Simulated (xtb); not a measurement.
**GaSiNH5OF (SMILES [NH2][Ga]([F])[O][SiH3]) at GFN1-xTB**

Aim: the vertical singlet–triplet gap of GaSiNH5OF at GFN1-xTB, from 2 runs. 

The calculation is run with xtb 6.7.1.

20 further runs of the same task are left out: 20 set aside as unsound or not needed.

### 1 Starting point

GaSiNH5OF has 10 atoms, charge 0, and is taken as a singlet. As SMILES, `[NH2][Ga]([F])[O][SiH3]`. Geometry: a GFN2-xTB relaxation, a rough one for these elements and not checked as a minimum. This is one conformer, not always the lowest.

Bond lengths: N1–Ga2 1.838 Å, Ga2–F3 1.748 Å, Ga2–O4 1.737 Å, O4–Si5 1.642 Å, N1–H6 1.015 Å, N1–H7 1.015 Å, Si5–H8 1.465 Å, Si5–H9 1.465 Å, Si5–H10 1.464 Å. Some angles: N1–Ga2–F3 119.8°, N1–Ga2–O4 123.3°, F3–Ga2–O4 116.8°, Ga2–O4–Si5 145.7°, Ga2–N1–H6 114.1°, Ga2–N1–H7 113.4°, O4–Si5–H8 110.2°, O4–Si5–H9 107.5°, O4–Si5–H10 100.6°, H6–N1–H7 109.4°.

### 2 Energy and gradient at GFN1-xTB

Contents of .CHRG:

```
0
```

Contents of .UHF:

```
0
```

Contents of coord:

```
$coord angs
     0.0889900     0.4181600     2.5945500  N
    -0.3945400    -0.2978200     0.9719900  Ga
    -1.4975800    -1.6531400     0.9133600  F
     0.2516000     0.2506400    -0.5439400  O
     0.4067100    -0.0679200    -2.1475500  Si
     0.3900100     1.3862500     2.5463000  H
    -0.6273600     0.3227400     3.3071700  H
    -0.8657900    -0.5455300    -2.6951200  H
     1.4663200    -1.0689800    -2.2977200  H
     0.7816300     1.2556100    -2.6490500  H
$end
```

Run with:

```console
$ xtb coord --json --grad --gfn 1 | tee xtb.out
```

What it wrote:

```text
* xtb version 6.7.1
[...]
          :  # basis functions                  42          :
[...]
          :  # electrons                        30          :
[...]
          :  Hamiltonian                  GFN1-xTB          :
[...]
          :  net charge                          0          :
          :  unpaired electrons                  0          :
[...]
   *** convergence criteria satisfied after 12 iterations ***
[...]
         ::                     SUMMARY                     ::
         :::::::::::::::::::::::::::::::::::::::::::::::::::::
         :: total energy             -19.080161296883 Eh    ::
         :: gradient norm              0.042726296659 Eh/a0 ::
         :: HOMO-LUMO gap              5.079349154467 eV    ::
         ::.................................................::
         :: SCC energy               -19.176390653280 Eh    ::
         :: -> electrostatic           0.082566816088 Eh    ::
         :: repulsion energy           0.098937946622 Eh    ::
         :: dispersion energy         -0.002708590225 Eh    ::
         :: halogen bond corr.         0.000000000000 Eh    ::
         :: add. restraining           0.000000000000 Eh    ::
         :: total charge               0.000000000000 e     ::
         :::::::::::::::::::::::::::::::::::::::::::::::::::::
[...]
        15        2.0000           -0.4219510             -11.4819 (HOMO)
        16                         -0.2352883              -6.4025 (LUMO)
[...]
     #   Z sym  total        # sym  WBO       # sym  WBO       # sym  WBO
 ---------------------------------------------------------------------------
     1   7 N    3.132 --     2 Ga   1.134     7 H    0.918     6 H    0.916
     2  31 Ga   3.274 --     1 N    1.134     3 F    0.990     4 O    0.899
                             5 Si   0.118
     3   9 F    1.127 --     2 Ga   0.990
     4   8 O    2.465 --     5 Si   1.426     2 Ga   0.899
     5  14 Si   4.321 --     4 O    1.426    10 H    0.921     9 H    0.917
                             8 H    0.916     2 Ga   0.118
     6   1 H    0.958 --     1 N    0.916
     7   1 H    0.957 --     1 N    0.918
     8   1 H    0.990 --     5 Si   0.916
     9   1 H    0.990 --     5 Si   0.917
    10   1 H    0.990 --     5 Si   0.921
 ---------------------------------------------------------------------------
[...]
          | TOTAL ENERGY              -19.080161296883 Eh   |
          | GRADIENT NORM               0.042726296659 Eh/α |
          | HOMO-LUMO GAP               5.079349154467 eV   |
           -------------------------------------------------
[...]
```

Standard error:

```text
normal termination of xtb
```

It took 0.047 s on 1 thread of Intel Xeon Platinum 8559C (Emerald Rapids), shared host.

### 3 The triplet, same level

Contents of struc.xyz:

```xyz
10

N      0.088990     0.418160     2.594550
Ga    -0.394540    -0.297820     0.971990
F     -1.497580    -1.653140     0.913360
O      0.251600     0.250640    -0.543940
Si     0.406710    -0.067920    -2.147550
H      0.390010     1.386250     2.546300
H     -0.627360     0.322740     3.307170
H     -0.865790    -0.545530    -2.695120
H      1.466320    -1.068980    -2.297720
H      0.781630     1.255610    -2.649050
```

Run with:

```console
$ xtb struc.xyz -u 2 --json --gfn 1 --grad -P 1 > run.log
```

What it wrote:

```text
* xtb version 6.7.1
[...]
          :  # basis functions                  42          :
[...]
          :  # electrons                        30          :
[...]
          :  Hamiltonian                  GFN1-xTB          :
[...]
          :  net charge                          0          :
          :  unpaired electrons                  2          :
[...]
   *** convergence criteria satisfied after 22 iterations ***
[...]
         ::                     SUMMARY                     ::
         :::::::::::::::::::::::::::::::::::::::::::::::::::::
         :: total energy             -18.877044381282 Eh    ::
         :: gradient norm              0.156473536097 Eh/a0 ::
         :: HOMO-LUMO gap              1.651116778883 eV    ::
         ::.................................................::
         :: SCC energy               -18.973273737678 Eh    ::
         :: -> electrostatic           0.076511573208 Eh    ::
         :: repulsion energy           0.098937946622 Eh    ::
         :: dispersion energy         -0.002708590225 Eh    ::
         :: halogen bond corr.         0.000000000000 Eh    ::
         :: add. restraining           0.000000000000 Eh    ::
         :: total charge               0.000000000036 e     ::
         :::::::::::::::::::::::::::::::::::::::::::::::::::::
[...]
        16        1.0000           -0.2240237              -6.0960 (HOMO)
        17                         -0.1633463              -4.4449 (LUMO)
[...]
     #   Z sym  total        # sym  WBO       # sym  WBO       # sym  WBO
 ---------------------------------------------------------------------------
     1   7 N    2.678 --     6 H    0.936     7 H    0.936     2 Ga   0.636
     2  31 Ga   2.630 --     3 F    0.889     4 O    0.766     1 N    0.636
                             5 Si   0.167
     3   9 F    1.059 --     2 Ga   0.889
     4   8 O    2.414 --     5 Si   1.542     2 Ga   0.766
     5  14 Si   4.364 --     4 O    1.542     9 H    0.851     8 H    0.849
                            10 H    0.846     2 Ga   0.167
     6   1 H    1.024 --     1 N    0.936
     7   1 H    1.015 --     1 N    0.936
     8   1 H    0.914 --     5 Si   0.849
     9   1 H    0.913 --     5 Si   0.851
    10   1 H    0.896 --     5 Si   0.846
 ---------------------------------------------------------------------------
[...]
          | TOTAL ENERGY              -18.877044381282 Eh   |
          | GRADIENT NORM               0.156473536097 Eh/α |
          | HOMO-LUMO GAP               1.651116778883 eV   |
           -------------------------------------------------
[...]
```

Standard error:

```text
normal termination of xtb
```

Run time: 0.063 s. Hardware: 1 thread of Intel Xeon Platinum 8559C (Emerald Rapids), shared host.

### 4 Outcome

At GFN1-xTB:

| quantity | value |
| --- | --- |
| singlet: total energy | -19.08016 Eh |
| singlet: dipole moment | 3.15 D |
| singlet: HOMO energy | -11.48 eV |
| singlet: LUMO energy | -6.40 eV |
| singlet: HOMO–LUMO gap | 5.08 eV |
| singlet: dispersion energy | -7.11 kJ/mol |
| singlet: largest force on an atom | 1.301 eV/Å |
| triplet: total energy | -18.87704 Eh |
| triplet: dipole moment | 4.29 D |
| triplet: HOMO energy (partly filled) | -6.10 eV |
| triplet: LUMO energy | -4.44 eV |
| triplet: dispersion energy | -7.11 kJ/mol |
| triplet: largest force on an atom | 5.122 eV/Å |
| vertical energy of the triplet above the singlet | 5.527 eV |

**Reading.** The method runs without spin polarisation, so open shells lack the exchange term that lowers high spin: such gaps come out too high and can have the wrong sign. The largest force (singlet) is 1.30 eV/Å: the shape isn't a stationary point for this species at this level. At this shape the triplet lies 5.53 eV (127 kcal/mol) above the singlet.
